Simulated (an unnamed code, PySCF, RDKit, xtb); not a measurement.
# Which structure has the formula CH4BF2N?, part 2 of 2

Task: start from the formula CH4BF2N, draw up candidate structures, narrow them down in stages, and characterise the one that lies lowest at 298.15 K.

xtb, the unnamed code and PySCF; isolated molecules. The steps go on from the part before.

### Step 11. c949a at CCSD(T)/def2-SVP

The input, input.yaml:

```yaml
crystal:
  periodic: [false, false, false]
  atoms:
    - symbol: C
      position_ang: [-1.007014, -1.397210, 0.430459]
    - symbol: B
      position_ang: [-1.914771, -0.121553, 0.302036]
    - symbol: F
      position_ang: [-2.406345, 0.500823, 1.364108]
    - symbol: F
      position_ang: [-2.230839, 0.391034, -0.878700]
    - symbol: "N"
      position_ang: [-0.704331, -1.899201, 1.775091]
    - symbol: H
      position_ang: [-0.250607, -1.169259, 2.325295]
    - symbol: H
      position_ang: [-1.570784, -2.108789, 2.271829]
    - symbol: H
      position_ang: [-0.060283, -1.198692, -0.108845]
    - symbol: H
      position_ang: [-1.468534, -2.206619, -0.168305]
basis:
  gaussian: {orbitals: def2-SVP}
magnetization: {spin_polarized: false, initial_magnetization: 0}
correlation: {method: ccsd_t, frozen_orbitals: {B: 1, C: 1, F: 1, "N": 1, H: 0}}
```

The run is started by

```sh
$ dft run input.yaml --threads 1 --pin off --max-ram 2610MiB --events-out events.jsonl --progress --plain --runs-dir runs
```

The program printed, cut to the lines that bear on the results:

```text
Warning: RAYON_NUM_THREADS=1 ignored (pool sized by the plan → 1); use --threads N
Functional definition: HF
  name "HF"
[...]
895 factors; integrals over basis functions are off by at most 1.1e-3 eV
[...]
mean field -8655.51134604 eV, -318.0841750508 hartree, gradient 8.6e-7 eV, S^2 0.000000; 0 other end points of the search recorded, 0 dependent functions left out
5 core orbitals not correlated: weight in the atoms' cores, before any rotation towards them, 1.000 or more for the frozen orbitals, at most 0.000 for the correlated occupied ones
reference -8655.51134604 eV, -318.0841750508 hartree; 15, 15 occupied and 70, 70 virtual orbitals, 895 factors
second order -20.64008277 eV of doubles, -0.00000000 eV of singles
cycle   1  -20.97483238 eV  change   -3.3e-1 eV  update   9.6e-2
[...]
cycle   9  -21.51634420 eV  change   -1.7e-5 eV  update   1.8e-5
perturbative correction -0.46862625 eV, -0.0172216970 hartree
Total energy: -8677.49631649 eV, -318.8921078128 hartree
```

Wall time 13 s (1 thread of Arm Neoverse V1, shared host).

### Step 12. The ranking

Energies in kcal/mol from c919c; G adds the thermal terms to the CCSD(T)/def2-SVP + MP2/def2-TZVPP - MP2/def2-SVP energy. The columns left of the relaxed level are at the tight-binding geometries.

| label | SMILES | spin | GFN2-xTB | HF/STO-3G | r2SCAN-D4/def2-SVP | B3LYP-D3(BJ)/def2-SVP | HF/def2-SVP | MP2/def2-SVP | CCSD(T)/def2-SVP + MP2/def2-TZVPP - MP2/def2-SVP | G | share at equilibrium | T1 |
| --- | --- | --- | --- | --- | --- | --- | --- | --- | --- | --- | --- | --- |
| c919c | CNB(F)F | singlet | 0.0 | 0.0 | 0.0 | 0.0 | 0.0 | 0.0 | 0.0 | 0.0 | 100.0 % | 0.011 |
| c949a | NCB(F)F | singlet | 35.3 | 33.2 | 30.8 | 30.8 | 32.5 | 31.7 | 28.7 | 27.6 | < 0.1 % | 0.012 |
| c304a | F[B-]1(F)C[NH2+]1 | singlet | 34.9 | 42.0 | 32.4 | 33.7 | 37.9 | 33.2 | 32.6 | 32.4 | < 0.1 % | 0.011 |

Lowest found: c919c, `CNB(F)F`, a singlet of point group Cs. Bond lengths: B2–F3 1.334 Å, B2–F4 1.335 Å, C1–N5 1.449 Å, B2–N5 1.396 Å, C1–H6 1.104 Å, C1–H7 1.098 Å, C1–H8 1.104 Å, N5–H9 1.014 Å. Some angles: F3–B2–F4 117.6°, F3–B2–N5 120.9°, F4–B2–N5 121.5°, C1–N5–B2 126.1°, C1–N5–H9 115.9°, B2–N5–H9 118.0°, N5–C1–H6 112.0°, N5–C1–H7 109.3°, N5–C1–H8 112.0°, H6–C1–H7 107.8°.

```xyz
9

C     2.0228   -0.3540    0.9828
B     0.6282   -1.7743   -0.5896
F     0.0067   -1.8941   -1.7644
F     0.5703   -2.8114    0.2485
N     1.3121   -0.6041   -0.2553
H     3.0964   -0.1611    0.8115
H     1.9395   -1.2355    1.6327
H     1.6072    0.5098    1.5305
H     1.3229    0.1513   -0.9318
```

### Step 13. Density, orbitals and dipole (PBE0/def2-TZVPD)

The input, input.yaml:

```yaml
basis:
  gaussian: {orbitals: def2-TZVPD}
crystal:
  periodic: [false, false, false]
  atoms:
    - {symbol: C, position_ang: [2.022832, -0.353997, 0.982781]}
    - {symbol: B, position_ang: [0.628158, -1.774289, -0.589617]}
    - {symbol: F, position_ang: [0.006679, -1.894095, -1.764380]}
    - {symbol: F, position_ang: [0.570295, -2.811389, 0.248511]}
    - {symbol: N, position_ang: [1.312097, -0.604106, -0.255292]}
    - {symbol: H, position_ang: [3.096370, -0.161067, 0.811497]}
    - {symbol: H, position_ang: [1.939524, -1.235528, 1.632715]}
    - {symbol: H, position_ang: [1.607241, 0.509848, 1.530531]}
    - {symbol: H, position_ang: [1.322932, 0.151319, -0.931753]}
output: {forces: true, orbitals: {seedname: orbitals}}
hamiltonian: {xc: {name: PBE0}}
```

The run is started by

```sh
$ dft run input.yaml --threads 1 --pin off --max-ram 2610MiB --events-out events.jsonl --progress --plain --runs-dir runs
```

The program printed, cut to the lines that bear on the results:

```text
Warning: RAYON_NUM_THREADS=1 ignored (pool sized by the plan → 1); use --threads N
Functional definition: PBE0
  name "PBE0"
[...]
1116 factors; their error is unknown
[...]
mean field -8701.34776010 eV, -319.7686321983 hartree, gradient 1.1e-5 eV, S^2 0.000000; 0 other end points of the search recorded, 0 dependent functions left out
[...]
reference -8701.34780266 eV, -319.7686337625 hartree; 20, 20 occupied and 207, 207 virtual orbitals, 1116 factors
Total energy: -8701.34780266 eV, -319.7686337625 hartree
Atom 0 at     2.022832    -0.353997     0.982781 Å, force     0.104579     0.035491     0.182608 eV/Å
Atom 1 at     0.628158    -1.774289    -0.589617 Å, force     0.071163     0.088000     0.067516 eV/Å
Atom 2 at     0.006679    -1.894095    -1.764380 Å, force     0.052721     0.002334     0.106379 eV/Å
Atom 3 at     0.570295    -2.811389     0.248511 Å, force    -0.007881     0.096410    -0.105168 eV/Å
Atom 4 at     1.312097    -0.604106    -0.255292 Å, force     0.008434     0.130420    -0.105008 eV/Å
Atom 5 at     3.096370    -0.161067     0.811497 Å, force    -0.326560    -0.072982     0.002512 eV/Å
Atom 6 at     1.939524    -1.235528     1.632715 Å, force     0.016331     0.234944    -0.185375 eV/Å
Atom 7 at     1.607241     0.509848     1.530531 Å, force     0.083681    -0.258370    -0.195552 eV/Å
Atom 8 at     1.322932     0.151319    -0.931753 Å, force    -0.002468    -0.256246     0.232088 eV/Å
Dipole moment:     0.287932     0.474202     0.157169 e Å
```

Wall time 13 s (1 thread of Arm Neoverse V1, shared host).

### Step 14. Frequencies after a tight-binding relaxation (GFN2-xTB)

The input, start.xyz:

```xyz
9
c919c
C      2.022832    -0.353997     0.982781
B      0.628158    -1.774289    -0.589617
F      0.006679    -1.894095    -1.764380
F      0.570295    -2.811389     0.248511
N      1.312097    -0.604106    -0.255292
H      3.096370    -0.161067     0.811497
H      1.939524    -1.235528     1.632715
H      1.607241     0.509848     1.530531
H      1.322932     0.151319    -0.931753
```

The run is started by

```sh
$ xtb start.xyz --gfn 2 --ohess tight
```

The program printed, cut to the lines that bear on the results:

```text
* xtb version 6.7.1
[...]
          :  # basis functions                  24          :
[...]
          :  # electrons                        30          :
[...]
          :  Hamiltonian                  GFN2-xTB          :
[...]
          :  net charge                          0          :
          :  unpaired electrons                  0          :
[...]
   *** convergence criteria satisfied after 11 iterations ***
[...]
   *** GEOMETRY OPTIMIZATION CONVERGED AFTER 6 ITERATIONS ***
[...]
   *** convergence criteria satisfied after 3 iterations ***
[...]
         ::                     SUMMARY                     ::
         :::::::::::::::::::::::::::::::::::::::::::::::::::::
         :: total energy             -17.931521910373 Eh    ::
         :: gradient norm              0.000122637578 Eh/a0 ::
         :: HOMO-LUMO gap              6.774766773147 eV    ::
         ::.................................................::
         :: SCC energy               -18.064806309062 Eh    ::
         :: -> isotropic ES            0.067917774784 Eh    ::
         :: -> anisotropic ES          0.000179141310 Eh    ::
         :: -> anisotropic XC         -0.000902876433 Eh    ::
         :: -> dispersion             -0.003464687170 Eh    ::
         :: repulsion energy           0.133284398689 Eh    ::
         :: add. restraining           0.000000000000 Eh    ::
         :: total charge              -0.000000000000 e     ::
         :::::::::::::::::::::::::::::::::::::::::::::::::::::
[...]
        15        2.0000           -0.4178770             -11.3710 (HOMO)
        16                         -0.1689086              -4.5962 (LUMO)
[...]
molecular dipole:
                 x           y           z       tot (Debye)
 q only:        0.712       1.092       0.462
   full:        0.714       1.174       0.390       3.631
molecular quadrupole (traceless):
[...]
          | TOTAL ENERGY              -17.931521910374 Eh   |
          | TOTAL ENTHALPY            -17.862045921768 Eh   |
          | TOTAL FREE ENERGY         -17.897790808385 Eh   |
          | GRADIENT NORM               0.000122572002 Eh/α |
[...]
```

### Step 15. Electronic excitations (TD-CAM-B3LYP/def2-SVPD)

An in-house driver calls PySCF's response routines at TD-CAM-B3LYP/def2-SVPD; it has no typed input.

The program printed:

```text
coarse grid: 7888 points
cycle   1  E = -319.5358064707  dE =  4.998e-01  |g| = 6.191e-01  |ddm| = 3.972e+00
cycle   2  E = -319.5274208702  dE =  8.386e-03  |g| = 7.204e-01  |ddm| = 1.476e+00
cycle   3  E = -319.6060927749  dE = -7.867e-02  |g| = 4.097e-02  |ddm| = 6.428e-01
cycle   4  E = -319.6063055171  dE = -2.127e-04  |g| = 2.462e-02  |ddm| = 6.785e-02
cycle   5  E = -319.6064237095  dE = -1.182e-04  |g| = 6.941e-03  |ddm| = 2.319e-02
cycle   6  E = -319.6064338180  dE = -1.011e-05  |g| = 5.727e-04  |ddm| = 6.578e-03
cycle   7  E = -319.6064339124  dE = -9.447e-08  |g| = 2.749e-04  |ddm| = 1.548e-03
final grid: 78104 points
cycle   8  E = -319.6449040879  dE = -3.416e-05  |g| = 3.315e-03  |ddm| = 5.527e-02
cycle   9  E = -319.6449042904  dE = -2.025e-07  |g| = 3.312e-03  |ddm| = 7.375e-03
cycle  10  E = -319.6449065593  dE = -2.269e-06  |g| = 2.536e-04  |ddm| = 3.260e-03
cycle  11  E = -319.6449065682  dE = -8.980e-09  |g| = 1.765e-04  |ddm| = 4.373e-04
cycle  12  E = -319.6449065748  dE = -6.582e-09  |g| = 2.441e-05  |ddm| = 1.777e-04
cycle  13  E = -319.6449065749  dE = -9.777e-11  |g| = 1.143e-05  |ddm| = 3.556e-05
converged SCF energy = -319.6449065749

Static polarisability (au): isotropic 35.915, principal 29.691 34.890 43.163

Singlet excitations
state   eV       nm        f      main configurations
  1   6.8917    179.9   0.00338   H->L 0.92
  2   8.1661    151.8   0.03095   H->L+1 0.96
  3   8.3038    149.3   0.00005   H->L+2 0.88
  4   8.9654    138.3   0.30301   H->L+3 0.95
  5   9.4914    130.6   0.01790   H->L+5 0.95
  6   9.7130    127.6   0.00208   H->L+4 0.58, H->L+6 0.27
  7   9.9232    124.9   0.00911   H->L+6 0.54, H->L+4 0.21, H->L+9 0.17
  8  10.1237    122.5   0.00958   H-1->L 0.87

Triplet excitations (Tamm-Dancoff, eV): 6.6666 7.2864 7.9534
```

The roots found:

| excited state | energy (eV) | strength |
| --- | --- | --- |
| 1 | 6.892 | 0.0034 |
| 2 | 8.166 | 0.0309 |
| 3 | 8.304 | 0.0001 |
| 4 | 8.965 | 0.3030 |
| 5 | 9.491 | 0.0179 |
| 6 | 9.713 | 0.0021 |
| 7 | 9.923 | 0.0091 |
| 8 | 10.124 | 0.0096 |

### Step 16. NMR shieldings (GIAO PBE0/pcSseg-1)

An in-house driver calls PySCF's response routines at GIAO PBE0/pcSseg-1; it has no typed input.

The program printed:

```text
coarse grid: 7888 points
cycle   1  E = -319.5075444549  dE =  4.671e-01  |g| = 6.277e-01  |ddm| = 2.446e+00
cycle   2  E = -319.4722491972  dE =  3.530e-02  |g| = 8.300e-01  |ddm| = 6.570e-01
cycle   3  E = -319.5713006126  dE = -9.905e-02  |g| = 3.883e-02  |ddm| = 3.571e-01
cycle   4  E = -319.5714784497  dE = -1.778e-04  |g| = 2.434e-02  |ddm| = 3.441e-02
cycle   5  E = -319.5715905281  dE = -1.121e-04  |g| = 5.800e-03  |ddm| = 1.614e-02
cycle   6  E = -319.5715973288  dE = -6.801e-06  |g| = 1.097e-03  |ddm| = 3.949e-03
final grid: 78104 points
cycle   7  E = -319.6057103395  dE = -3.934e-05  |g| = 6.104e-03  |ddm| = 1.331e-02
cycle   8  E = -319.6057058302  dE =  4.509e-06  |g| = 7.645e-03  |ddm| = 7.695e-03
cycle   9  E = -319.6057177677  dE = -1.194e-05  |g| = 6.569e-04  |ddm| = 4.446e-03
cycle  10  E = -319.6057178397  dE = -7.208e-08  |g| = 2.360e-04  |ddm| = 4.366e-04
cycle  11  E = -319.6057178485  dE = -8.736e-09  |g| = 5.294e-05  |ddm| = 1.234e-04
cycle  12  E = -319.6057178489  dE = -4.817e-10  |g| = 1.339e-05  |ddm| = 3.507e-05
converged SCF energy = -319.6057178489

GIAO shielding tensors (ppm)
atom      isotropic    diamagn.    paramagn.     s11        s22        s33       span
  0 C      155.384     241.652     -86.268    132.447    148.820    184.884     52.437
  1 B       82.655     196.604    -113.950     62.070     82.176    103.718     41.648
  2 F      308.370     469.750    -161.380    205.235    353.287    366.587    161.352
  3 F      315.648     468.583    -152.935    207.114    341.897    397.934    190.820
  4 N      205.235     322.715    -117.480    161.210    208.188    246.306     85.096
  5 H       28.689      25.805       2.884     23.756     26.667     35.643     11.887
  6 H       28.287      27.805       0.482     24.015     28.068     32.779      8.764
  7 H       28.691      28.970      -0.279     23.762     26.670     35.641     11.879
  8 H       29.292      33.684      -4.393     21.367     29.117     37.390     16.023
```

Isotropic shieldings, averaged over atoms that the bond graph makes equivalent (absolute, not shifts):

| atoms | shielding (ppm) |
| --- | --- |
| C1 | 155.4 |
| B2 | 82.7 |
| F3, F4 | 312.0 |
| N5 | 205.2 |
| H6, H7, H8 | 28.56 |
| H9 | 29.29 |

### Step 17. The cation at the same geometry (PBE0/def2-TZVPD)

input.yaml, as its differences from that of step 13:

```diff
@@ -1,3 +1 @@
-basis:
-  gaussian: {orbitals: def2-TZVPD}
 crystal:
@@ -14,3 +12,10 @@
     - {symbol: H, position_ang: [1.322932, 0.151319, -0.931753]}
-output: {forces: true, orbitals: {seedname: orbitals}}
-hamiltonian: {xc: {name: PBE0}}
+basis:
+  gaussian:
+    orbitals: def2-TZVPD
+magnetization:
+  spin_polarized: true
+  initial_magnetization: 1
+total_charge: 1
+hamiltonian:
+  xc: pbe0
```

The run is started by

```sh
$ dft run input.yaml --threads 1 --pin off --max-ram 2610MiB --events-out events.jsonl --progress --plain --runs-dir runs
```

The program printed:

```text
Warning: RAYON_NUM_THREADS=1 ignored (pool sized by the plan → 1); use --threads N
Functional definition: PBE0
  name "PBE0"
  parameter a = 0.25
  parameter kappa = 0.804
  parameter beta = 0.06672455060314922
  exchange = (1 - a)*pbe_x(kappa = kappa, mu = beta*pi^2/3) + a*exact_x
  correlation = pbe_c(beta = beta)
1116 factors; their error is unknown
mean field evaluation 1: about -8680.4957 eV, gradient 5.8e1 eV
mean field evaluation 2: about -8674.2881 eV, gradient 7.6e1 eV
mean field evaluation 4: about -8691.0685 eV, gradient 3.1e0 eV
mean field evaluation 8: about -8691.1163 eV, gradient 2.1e-1 eV
mean field evaluation 16: about -8691.1267 eV, gradient 3.1e-4 eV
mean field -8691.12671217 eV, -319.3930156149 hartree, gradient 3.0e-5 eV, S^2 0.754956; 0 other end points of the search recorded, 0 dependent functions left out
reference -8691.12675021 eV, -319.3930170129 hartree; 20, 19 occupied and 207, 208 virtual orbitals, 1116 factors
Total energy: -8691.12675021 eV, -319.3930170129 hartree
```

It took 16 s on 1 thread of Arm Neoverse V1, shared host; peak memory 0.57 GiB.

Difference from the parent: 10.22 eV.

### Step 18. The anion at the same geometry (PBE0/def2-TZVPD)

input.yaml, as its differences from that of step 17:

```diff
@@ -15,2 +15,3 @@
     orbitals: def2-TZVPD
+total_charge: -1
 magnetization:
@@ -18,4 +19,5 @@
   initial_magnetization: 1
-total_charge: 1
 hamiltonian:
   xc: pbe0
+scf:
+  lower_state_search: "off"
```

The run is started by

```sh
$ dft run input.yaml --threads 1 --pin off --max-ram 2610MiB --events-out events.jsonl --progress --plain --runs-dir runs
```

The program printed, cut to the lines that bear on the results:

```text
Warning: RAYON_NUM_THREADS=1 ignored (pool sized by the plan → 1); use --threads N
Functional definition: PBE0
  name "PBE0"
[...]
1116 factors; their error is unknown
[...]
a density is far from that of the atoms, so the factors are made again for it
1588 factors; integrals over basis functions are off by at most 1.0e-3 eV
[...]
mean field -8700.51257280 eV, -319.7379396312 hartree, gradient 2.0e-6 eV, S^2 0.750097; 0 other end points of the search recorded, 0 dependent functions left out
reference -8700.51260705 eV, -319.7379408897 hartree; 21, 20 occupied and 206, 207 virtual orbitals, 1588 factors
Total energy: -8700.51260705 eV, -319.7379408897 hartree
Checks for a lower state left out: stability, starts, cluster_reference, orbital_swaps, neighbouring_geometries, increment
```

It took 23 s on 1 thread of Arm Neoverse V1, shared host; peak memory 0.61 GiB.

Parent less the species with the added electron: -0.84 eV. The extra electron isn't bound at this geometry, so the number measures the basis, not the molecule.

### Step 19. The triplet at the same geometry (PBE0/def2-TZVPD)

The input, input.yaml:

```yaml
crystal:
  periodic: [false, false, false]
  atoms:
    - {symbol: C, position_ang: [2.022832, -0.353997, 0.982781]}
    - {symbol: B, position_ang: [0.628158, -1.774289, -0.589617]}
    - {symbol: F, position_ang: [0.006679, -1.894095, -1.764380]}
    - {symbol: F, position_ang: [0.570295, -2.811389, 0.248511]}
    - {symbol: "N", position_ang: [1.312097, -0.604106, -0.255292]}
    - {symbol: H, position_ang: [3.096370, -0.161067, 0.811497]}
    - {symbol: H, position_ang: [1.939524, -1.235528, 1.632715]}
    - {symbol: H, position_ang: [1.607241, 0.509848, 1.530531]}
    - {symbol: H, position_ang: [1.322932, 0.151319, -0.931753]}
basis:
  gaussian: {orbitals: def2-TZVPD}
hamiltonian: {xc: pbe0}
magnetization: {spin_polarized: true, initial_magnetization: 2}
```

The run is started by

```sh
$ dft run input.yaml --threads 1 --pin off --max-ram 2610MiB --events-out events.jsonl --progress --plain --runs-dir runs
```

The program printed:

```text
Warning: RAYON_NUM_THREADS=1 ignored (pool sized by the plan → 1); use --threads N
Functional definition: PBE0
  name "PBE0"
  parameter a = 0.25
  parameter kappa = 0.804
  parameter beta = 0.06672455060314922
  exchange = (1 - a)*pbe_x(kappa = kappa, mu = beta*pi^2/3) + a*exact_x
  correlation = pbe_c(beta = beta)
1116 factors; their error is unknown
mean field evaluation 1: about -8688.2298 eV, gradient 3.9e1 eV
mean field evaluation 2: about -8686.1439 eV, gradient 4.9e1 eV
mean field evaluation 4: about -8694.9230 eV, gradient 2.8e0 eV
mean field evaluation 8: about -8694.9691 eV, gradient 1.4e-1 eV
mean field evaluation 16: about -8694.9764 eV, gradient 9.0e-4 eV
mean field evaluation 32: about -8694.3931 eV, gradient 6.3e0 eV
mean field -8694.97641050 eV, -319.5344894191 hartree, gradient 2.4e-5 eV, S^2 2.004425; 3 other end points of the search recorded, 0 dependent functions left out
reference -8694.97645349 eV, -319.5344909991 hartree; 21, 19 occupied and 206, 208 virtual orbitals, 1116 factors
Total energy: -8694.97645349 eV, -319.5344909991 hartree
```

Wall time 30 s (1 thread of Arm Neoverse V1, shared host); peak memory 0.59 GiB.

It lies 6.37 eV above the singlet.

### Step 20. What came out

This closing draws on all 2 parts.

| quantity | value |
| --- | --- |
| lowest structure found | CNB(F)F, singlet, Cs |
| next finalist | NCB(F)F, singlet, 27.6 kcal/mol higher in G |
| share at equilibrium, among the finalists | 100.0 % |
| funnel | 57 starts, 34 minima at GFN2-xTB, 8 screening runs, 3 relaxed, 3 ranked |
| harmonic wavenumbers, lowest and highest (B3LYP-D3(BJ)/def2-SVP) | 138 and 3620 cm⁻¹ |
| rotational constants, same geometry | 0.3097, 0.1229, 0.08947 cm⁻¹ |
| dipole moment (PBE0/def2-TZVPD) | 2.77 D |
| HOMO energy (PBE0/def2-TZVPD) | -7.87 eV |
| LUMO energy (PBE0/def2-TZVPD) | -0.01 eV |
| HOMO–LUMO gap (PBE0/def2-TZVPD) | 7.86 eV |
| lowest excitation (TD-CAM-B3LYP/def2-SVPD) | 6.89 eV (f = 0.003) |
| strongest of the states computed, same level | 8.97 eV (f = 0.303) |
| lowest triplet excitation, same level, Tamm-Dancoff | 6.67 eV |
| vertical ionisation energy | 10.22 eV |
| vertical electron affinity | -0.84 eV (unbound: the value depends on the basis) |
| vertical triplet less singlet | +6.37 eV |

**Reading.** `CNB(F)F` comes out lowest. The margin of 27.6 kcal/mol over the next finalist is beyond the usual error of the last level; it says nothing of structures that weren't ranked. GFN2-xTB, HF/STO-3G, r2SCAN-D4/def2-SVP, B3LYP-D3(BJ)/def2-SVP, HF/def2-SVP and MP2/def2-SVP already put its bonding pattern lowest among the structures in one piece. The search is not exhaustive (a finite list of starts, one conformer a finalist), so a lower isomer can't be ruled out. Patterns outside the rules of the enumeration were met only by chance.
